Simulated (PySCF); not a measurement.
# tiglic acid (C5H8O2): runs on many settings, part 2 of 2

PySCF 2.14.0. Atoms count from 0. Earlier steps stand in the parts before.

### Step 5. J couplings: OPBE/aug-cc-pVDZ

Job settings and geometry (Å):

```
{"job": {"kind": "j", "xc": "OPBE", "basis": "aug-cc-pVDZ", "scf": {"level_shift": 0.2, "guess": "atom"}}, "charge": 0, "multiplicity": 1}
C     -2.063293     0.602983     0.097051
C     -0.590748     0.783386     0.196368
C      0.354177    -0.159348     0.134956
C      0.143935    -1.630772    -0.049290
C      1.779339     0.217680     0.256125
O      2.698089    -0.564442     0.212964
O      1.994888     1.537614     0.423020
H     -2.446089     1.189443    -0.738189
H     -2.537418     0.980900     1.002813
H     -2.352096    -0.433633    -0.041906
H     -0.272861     1.808339     0.334012
H      0.573399    -2.167811     0.794758
H      0.670652    -1.963821    -0.941892
H     -0.905751    -1.886677    -0.138232
H      2.949364     1.694148     0.493083
```

With the program's defaults for keys left out, this is: OPBE/aug-cc-pVDZ indirect spin-spin coupling, non-relativistic, gas phase.

The program printed:

```text
final grid: 121432 points
cycle   1  E = -345.3379364535  dE =  1.530e+00  |g| = 1.254e+00  |ddm| = 2.218e+01
cycle   2  E = -345.3480268854  dE = -1.009e-02  |g| = 1.322e+00  |ddm| = 1.060e+01
cycle   3  E = -345.6747872632  dE = -3.268e-01  |g| = 3.109e-01  |ddm| = 3.076e+00
cycle   4  E = -345.7005035609  dE = -2.572e-02  |g| = 4.783e-02  |ddm| = 1.137e+00
cycle   5  E = -345.7011411677  dE = -6.376e-04  |g| = 2.548e-02  |ddm| = 2.881e-01
cycle   6  E = -345.7012741546  dE = -1.330e-04  |g| = 7.089e-03  |ddm| = 1.275e-01
cycle   7  E = -345.7012841305  dE = -9.976e-06  |g| = 3.385e-03  |ddm| = 4.120e-02
cycle   8  E = -345.7012868287  dE = -2.698e-06  |g| = 9.990e-04  |ddm| = 1.459e-02
cycle   9  E = -345.7012870979  dE = -2.691e-07  |g| = 3.442e-04  |ddm| = 5.195e-03
cycle  10  E = -345.7012871389  dE = -4.105e-08  |g| = 1.146e-04  |ddm| = 1.820e-03
cycle  11  E = -345.7012871450  dE = -6.033e-09  |g| = 3.290e-05  |ddm| = 7.430e-04
cycle  12  E = -345.7012871460  dE = -1.033e-09  |g| = 1.520e-05  |ddm| = 3.656e-04
cycle  13  E = -345.7012871462  dE = -2.301e-10  |g| = 9.786e-06  |ddm| = 1.790e-04
level shift removed, Fock matrix diagonalised once more
converged SCF energy = -345.7012871462

Indirect spin-spin couplings (Hz)
  i      j    bonds     total        FC       PSO       DSO        SD
  0 C    1 C    1     72.486    73.737    -1.448     0.197         -
  0 C    2 C    2     -3.532    -3.127    -0.386    -0.019         -
  0 C    3 C    3     -1.574    -1.435    -0.142     0.003         -
  0 C    4 C    3      6.814     6.707     0.148    -0.041         -
  0 C    6 O    4      0.181     0.152     0.007     0.022         -
  0 C    7 H    1    141.968   140.315     0.999     0.654         -
  0 C    8 H    1    141.975   140.320     1.000     0.654         -
  0 C    9 H    1    126.028   124.459     0.873     0.695         -
  0 C   10 H    2      1.477     1.794    -0.065    -0.252         -
  0 C   11 H    4     -1.112    -1.011     0.107    -0.208         -
  0 C   12 H    4     -1.101    -1.000     0.108    -0.209         -
  0 C   13 H    4      0.177     0.108    -0.180     0.249         -
  0 C   14 H    5     -0.155    -0.049     0.277    -0.384         -
  1 C    2 C    1    155.781   163.409    -7.891     0.263         -
  1 C    3 C    2     -6.124    -5.740    -0.356    -0.027         -
  1 C    4 C    2     -8.876    -9.245     0.322     0.047         -
  1 C    5 O    3     -2.224    -1.178    -1.103     0.057         -
  1 C    6 O    3     -1.153    -1.180     0.052    -0.025         -
  1 C    7 H    2     -9.900    -9.754    -0.022    -0.124         -
  1 C    8 H    2     -9.943    -9.799    -0.021    -0.123         -
  1 C    9 H    2     -5.266    -4.879    -0.219    -0.168         -
  1 C   10 H    1    147.306   146.616    -0.313     1.003         -
  1 C   11 H    3      5.702     5.900     0.133    -0.331         -
  1 C   12 H    3      5.712     5.911     0.134    -0.332         -
  1 C   13 H    3      1.708     2.057    -0.391     0.042         -
  1 C   14 H    4      0.289     0.402     0.444    -0.557         -
  2 C    3 C    1     68.910    69.779    -1.122     0.254         -
  2 C    4 C    1    127.486   129.167    -2.064     0.383         -
  2 C    5 O    2     -2.677    -2.694    -0.001     0.018         -
  2 C    6 O    2    -15.989   -16.258     0.280    -0.011         -
  2 C    7 H    3      5.867     6.044     0.111    -0.288         -
  2 C    8 H    3      5.879     6.056     0.111    -0.287         -
  2 C    9 H    3      1.872     2.162    -0.384     0.094         -
  2 C   10 H    2     -3.509    -1.899    -1.402    -0.208         -
  2 C   11 H    2     -9.648    -9.629    -0.045     0.027         -
  2 C   12 H    2     -9.629    -9.609    -0.046     0.027         -
  2 C   13 H    2     -3.440    -3.227    -0.174    -0.039         -
  2 C   14 H    3      4.879     5.223     0.350    -0.694         -
  3 C    4 C    2      0.920     0.971    -0.106     0.054         -
  3 C    5 O    3     -0.634    -0.765     0.138    -0.008         -
  3 C    6 O    3     -0.656    -0.668    -0.032     0.045         -
  3 C    7 H    4     -1.380    -1.284     0.110    -0.206         -
  3 C    8 H    4     -1.385    -1.289     0.109    -0.205         -
  3 C    9 H    4     -0.329    -0.422    -0.171     0.265         -
  3 C   10 H    3      6.814     7.098     0.182    -0.466         -
  3 C   11 H    1    143.381   141.787     0.823     0.771         -
  3 C   12 H    1    143.226   141.632     0.822     0.771         -
  3 C   13 H    1    128.905   127.242     0.896     0.767         -
  3 C   14 H    4      0.744     0.903     0.296    -0.455         -
  4 C    5 O    1     11.783     1.419    10.494    -0.130         -
  4 C    6 O    1     16.575    11.853     4.886    -0.164         -
  4 C    7 H    4     -1.601    -1.558     0.122    -0.165         -
  4 C    8 H    4     -1.606    -1.562     0.121    -0.165         -
  4 C    9 H    4     -0.440    -0.444     0.160    -0.157         -
  4 C   10 H    3      4.964     5.013    -0.279     0.230         -
  4 C   11 H    3      1.810     1.904    -0.250     0.157         -
  4 C   12 H    3      1.819     1.913    -0.252     0.158         -
  4 C   13 H    3      8.462     8.572     0.206    -0.316         -
  4 C   14 H    2     -2.303    -0.835    -1.042    -0.425         -
  5 O    7 H    5     -0.459    -0.531    -0.072     0.144         -
  5 O    8 H    5     -0.461    -0.533    -0.071     0.144         -
  5 O   10 H    4      0.674     0.453     0.003     0.218         -
  5 O   13 H    4     -0.212    -0.293    -0.121     0.203         -
  5 O   14 H    3      1.525    -0.679     2.204     0.001         -
  6 O    9 H    5     -0.348    -0.405    -0.071     0.128         -
  6 O   10 H    4      0.578     0.707     0.168    -0.296         -
  6 O   11 H    4      0.181     0.102    -0.083     0.162         -
  6 O   12 H    4      0.180     0.101    -0.083     0.162         -
  6 O   13 H    4     -1.026    -1.087    -0.130     0.191         -
  6 O   14 H    1    -81.784   -72.827    -8.518    -0.439         -
  7 H    8 H    2    -18.503   -18.063     2.179    -2.620         -
  7 H    9 H    2    -14.102   -13.618     2.147    -2.631         -
  7 H   10 H    3      3.598     3.661     0.413    -0.475         -
  7 H   11 H    5      2.201     2.569     0.984    -1.351         -
  7 H   12 H    5      1.889     2.106     0.562    -0.779         -
  7 H   14 H    6     -0.485    -0.153     0.914    -1.245         -
  8 H    9 H    2    -14.137   -13.654     2.146    -2.629         -
  8 H   10 H    3      3.591     3.655     0.416    -0.480         -
  8 H   11 H    5      1.919     2.134     0.557    -0.772         -
  8 H   12 H    5      2.197     2.565     0.984    -1.352         -
  8 H   14 H    6     -0.486    -0.154     0.914    -1.245         -
  9 H   10 H    3      9.546    10.504     1.824    -2.782         -
  9 H   13 H    5      0.180    -0.663    -2.598     3.440         -
  9 H   14 H    6     -0.322     0.083     1.054    -1.459         -
 10 H   11 H    4     -2.940    -2.426     1.111    -1.625         -
 10 H   12 H    4     -2.918    -2.404     1.112    -1.626         -
 10 H   13 H    4     -1.053    -0.408     1.055    -1.700         -
 10 H   14 H    5     -0.602    -0.040     1.565    -2.127         -
 11 H   12 H    2    -17.464   -17.125     1.852    -2.191         -
 11 H   13 H    2    -14.265   -13.832     2.012    -2.446         -
 11 H   14 H    5     -0.356     0.050     1.020    -1.425         -
 12 H   13 H    2    -14.268   -13.834     2.011    -2.445         -
 12 H   14 H    5     -0.355     0.050     1.020    -1.426         -
```

Run time: 65 s. Hardware: 1 thread of Intel Xeon Platinum 8259CL at 2.50GHz, shared host; peak memory 0.75 GiB.

The basis is not made for couplings: without tight functions at the nuclei these values are rough.

In short: J(C1,C2) 155.8 Hz, J(C1,H10) 147.3 Hz, J(C3,H11) 138.5 Hz (means over like pairs).

### Step 6. Spin-spin couplings: CAM-B3LYP/STO-3G

Settings changed since step 5:

```diff
@@ -1,2 +1,2 @@
-{"job": {"kind": "j", "xc": "OPBE", "basis": "aug-cc-pVDZ", "scf": {"level_shift": 0.2, "guess": "atom"}}, "charge": 0, "multiplicity": 1}
+{"job": {"kind": "j", "xc": "CAM-B3LYP", "basis": "STO-3G", "scf": {"aux": "def2-universal-jkfit", "level_shift": 0.1}}, "charge": 0, "multiplicity": 1}
 C     -2.063293     0.602983     0.097051
```

Level: CAM-B3LYP/STO-3G indirect spin-spin coupling, non-relativistic, gas phase.

The program printed:

```text
final grid: 121432 points
cycle   1  E = -340.8957934429  dE =  1.500e+00  |g| = 7.786e-01  |ddm| = 4.986e+00
cycle   2  E = -340.9162647540  dE = -2.047e-02  |g| = 8.929e-01  |ddm| = 1.884e+00
cycle   3  E = -341.1059392874  dE = -1.897e-01  |g| = 1.440e-01  |ddm| = 8.806e-01
cycle   4  E = -341.1113035978  dE = -5.364e-03  |g| = 3.750e-02  |ddm| = 1.614e-01
cycle   5  E = -341.1117208401  dE = -4.172e-04  |g| = 5.685e-03  |ddm| = 5.189e-02
cycle   6  E = -341.1117331175  dE = -1.228e-05  |g| = 2.443e-03  |ddm| = 1.094e-02
cycle   7  E = -341.1117353154  dE = -2.198e-06  |g| = 4.632e-04  |ddm| = 3.568e-03
cycle   8  E = -341.1117354824  dE = -1.670e-07  |g| = 1.126e-04  |ddm| = 1.337e-03
cycle   9  E = -341.1117354908  dE = -8.392e-09  |g| = 3.595e-05  |ddm| = 2.880e-04
cycle  10  E = -341.1117354914  dE = -6.559e-10  |g| = 6.346e-06  |ddm| = 7.195e-05
level shift removed, Fock matrix diagonalised once more
converged SCF energy = -341.1117354914

Indirect spin-spin couplings (Hz)
  i      j    bonds     total        FC       PSO       DSO        SD
  0 C    1 C    1     33.422    34.478    -1.260     0.203         -
  0 C    2 C    2     -3.052    -2.794    -0.240    -0.018         -
  0 C    3 C    3      2.001     2.090    -0.092     0.003         -
  0 C    4 C    3      2.863     2.859     0.047    -0.042         -
  0 C    7 H    1    105.494   104.804    -0.022     0.712         -
  0 C    8 H    1    105.431   104.740    -0.022     0.713         -
  0 C    9 H    1    106.738   106.041    -0.062     0.758         -
  0 C   10 H    2     -1.719    -1.318    -0.162    -0.239         -
  0 C   11 H    4     -1.517    -1.316     0.005    -0.206         -
  0 C   12 H    4     -1.509    -1.307     0.006    -0.207         -
  0 C   13 H    4     -0.468    -0.660    -0.059     0.250         -
  0 C   14 H    5     -0.318     0.022     0.040    -0.380         -
  1 C    2 C    1     55.700    62.994    -7.580     0.286         -
  1 C    3 C    2     -2.862    -2.596    -0.240    -0.026         -
  1 C    4 C    2     -3.743    -3.915     0.123     0.049         -
  1 C    5 O    3     -1.290    -0.739    -0.602     0.051         -
  1 C    6 O    3     -0.060    -0.060     0.023    -0.023         -
  1 C    7 H    2    -10.196   -10.073    -0.010    -0.113         -
  1 C    8 H    2    -10.220   -10.099    -0.009    -0.113         -
  1 C    9 H    2     -5.509    -5.133    -0.219    -0.156         -
  1 C   10 H    1    130.034   129.471    -0.574     1.138         -
  1 C   11 H    3      7.179     7.562    -0.057    -0.326         -
  1 C   12 H    3      7.165     7.548    -0.056    -0.327         -
  1 C   13 H    3      1.889     2.216    -0.375     0.047         -
  1 C   14 H    4     -0.617    -0.079     0.007    -0.545         -
  2 C    3 C    1     35.183    36.022    -1.097     0.258         -
  2 C    4 C    1     47.630    48.689    -1.452     0.393         -
  2 C    5 O    2      0.057     0.177    -0.126     0.006         -
  2 C    6 O    2     -8.139    -8.236     0.111    -0.014         -
  2 C    7 H    3      7.810     8.142    -0.048    -0.284         -
  2 C    8 H    3      7.837     8.168    -0.048    -0.283         -
  2 C    9 H    3      2.200     2.446    -0.343     0.097         -
  2 C   10 H    2     -7.890    -6.081    -1.631    -0.178         -
  2 C   11 H    2     -9.202    -9.237    -0.002     0.036         -
  2 C   12 H    2     -9.177    -9.211    -0.003     0.037         -
  2 C   13 H    2     -4.242    -4.063    -0.150    -0.029         -
  2 C   14 H    3      5.897     6.584    -0.012    -0.675         -
  3 C    4 C    2     -0.221    -0.243    -0.031     0.053         -
  3 C    5 O    3     -0.131    -0.161     0.041    -0.011         -
  3 C    6 O    3     -0.414    -0.457    -0.000     0.043         -
  3 C    7 H    4     -1.555    -1.358     0.007    -0.204         -
  3 C    8 H    4     -1.561    -1.364     0.007    -0.203         -
  3 C    9 H    4     -0.417    -0.623    -0.060     0.265         -
  3 C   10 H    3      5.214     5.684    -0.008    -0.462         -
  3 C   11 H    1    106.213   105.452    -0.071     0.832         -
  3 C   12 H    1    106.175   105.413    -0.071     0.832         -
  3 C   13 H    1    107.094   106.362    -0.096     0.828         -
  4 C    5 O    1     27.317    19.933     7.590    -0.206         -
  4 C    6 O    1     20.897    17.247     3.849    -0.199         -
  4 C    7 H    4     -2.231    -2.130     0.065    -0.166         -
  4 C    8 H    4     -2.238    -2.137     0.065    -0.166         -
  4 C    9 H    4     -0.537    -0.467     0.089    -0.159         -
  4 C   10 H    3      5.457     5.290    -0.065     0.232         -
  4 C   11 H    3      2.014     1.971    -0.114     0.156         -
  4 C   12 H    3      2.017     1.975    -0.115     0.157         -
  4 C   13 H    3      5.084     5.308     0.091    -0.315         -
  4 C   14 H    2     -5.484    -3.997    -1.136    -0.351         -
  5 O    7 H    5     -0.245    -0.408     0.028     0.135         -
  5 O    8 H    5     -0.246    -0.410     0.029     0.135         -
  5 O   10 H    4      0.719     0.405     0.118     0.197         -
  5 O   11 H    4      0.273     0.272     0.103    -0.102         -
  5 O   12 H    4      0.272     0.272     0.104    -0.103         -
  5 O   13 H    4      0.190    -0.028     0.024     0.194         -
  5 O   14 H    3      3.457     0.598     2.894    -0.035         -
  6 O    7 H    5      0.313     0.248    -0.008     0.073         -
  6 O    8 H    5      0.315     0.250    -0.008     0.073         -
  6 O   10 H    4      0.187     0.378     0.067    -0.258         -
  6 O   13 H    4     -0.629    -0.809    -0.009     0.189         -
  6 O   14 H    1      2.958     8.361    -4.580    -0.824         -
  7 H    8 H    2    -18.802   -16.922     0.626    -2.506         -
  7 H    9 H    2    -13.975   -12.048     0.601    -2.528         -
  7 H   10 H    3      3.826     4.191     0.070    -0.434         -
  7 H   11 H    5      2.215     3.281     0.273    -1.339         -
  7 H   12 H    5      2.520     3.167     0.122    -0.769         -
  7 H   14 H    6     -1.170    -0.103     0.162    -1.229         -
  8 H    9 H    2    -13.999   -12.075     0.601    -2.525         -
  8 H   10 H    3      3.819     4.187     0.071    -0.439         -
  8 H   11 H    5      2.558     3.199     0.120    -0.762         -
  8 H   12 H    5      2.207     3.274     0.273    -1.340         -
  8 H   14 H    6     -1.170    -0.104     0.162    -1.229         -
  9 H   10 H    3      8.918    11.197     0.459    -2.738         -
  9 H   13 H    5      3.491     0.710    -0.632     3.413         -
  9 H   14 H    6     -1.153     0.069     0.219    -1.440         -
 10 H   11 H    4     -4.407    -3.068     0.268    -1.607         -
 10 H   12 H    4     -4.384    -3.044     0.268    -1.608         -
 10 H   13 H    4     -2.277    -0.813     0.215    -1.678         -
 10 H   14 H    5     -2.242    -0.153     0.016    -2.106         -
 11 H   12 H    2    -17.612   -16.054     0.525    -2.083         -
 11 H   13 H    2    -13.681   -11.891     0.548    -2.338         -
 11 H   14 H    5     -1.093     0.074     0.231    -1.398         -
 12 H   13 H    2    -13.682   -11.892     0.548    -2.337         -
 12 H   14 H    5     -1.093     0.074     0.231    -1.398         -
 13 H   14 H    5     -0.783     0.665     0.296    -1.744         -
```

Run time: 7.5 s. Hardware: 1 thread of Intel Xeon Platinum 8259CL at 2.50GHz, shared host; peak memory 0.44 GiB.

This basis has no tight s functions, so the Fermi-contact terms are rough.

This run: J(C1,H10) 130.0 Hz, J(C3,H11) 106.5 Hz, J(C0,H7) 105.9 Hz (means over like pairs).

### Step 7. Comparing the runs: spin-spin couplings

Couplings (Hz), each a mean over the pairs like the one named, with basis size and wall time:

```
             run  C1–H10  C3–H11  C0–H7  C4–O5  C1–C2  C2–C4  C4–O6  functions   time
        KT2/MINI    84.7    68.4   67.6   39.2   34.3   31.9   26.4         43   21 s
OPBE/aug-cc-pVDZ   147.3   138.5  136.7   11.8  155.8  127.5   16.6        233   65 s
CAM-B3LYP/STO-3G   130.0   106.5  105.9   27.3   55.7   47.6   20.9         43  7.5 s
```

### Step 8. What came out

What follows sums up all 2 parts.

| quantity | value |
| --- | --- |
| largest coupling of the table (KT2/MINI) | 1J(C,H) C1–H10, 84.7 Hz |
| lowest singlet (CAM-B3LYP/pcSseg-1) | 5.31 eV (234 nm), f = 0.000 |
| brightest single state of those computed | state 2, 6.25 eV, f = 0.425 |
| lowest triplet | 3.83 eV |
| range of J(C1,H10), mean over like pairs | 84.7 to 147.3 Hz |
| property runs in this session | 5, of which 0 failed and 3 gave unsound results |

**Reading.** Single values in the summary come from the first run of each kind that ended normally (KT2/MINI; CAM-B3LYP/pcSseg-1), which need not be the best level. A minimal basis gives no usable values, so read them as a test of settings alone. In the run at KT2/MINI, the largest coupling of the table is C1–H10, 84.7 Hz, of which the Fermi-contact term gives 83.6 Hz. Couplings across rotatable bonds belong to this one conformer; where others are populated, the observed values are averages. The lowest singlet, at 5.31 eV, is HOMO−1→LUMO 0.93 and is dark; of the 3 states computed, the strongest absorption comes from state 2 at 6.25 eV. The lowest triplet lies 1.48 eV below the lowest singlet (triplets in Tamm-Dancoff, singlets in full TDDFT). The coupling C1–H10, as a mean over pairs of its kind, runs from 84.7 Hz (KT2/MINI) to 147.3 Hz (OPBE/aug-cc-pVDZ). Couplings from bases without tight functions are rough.
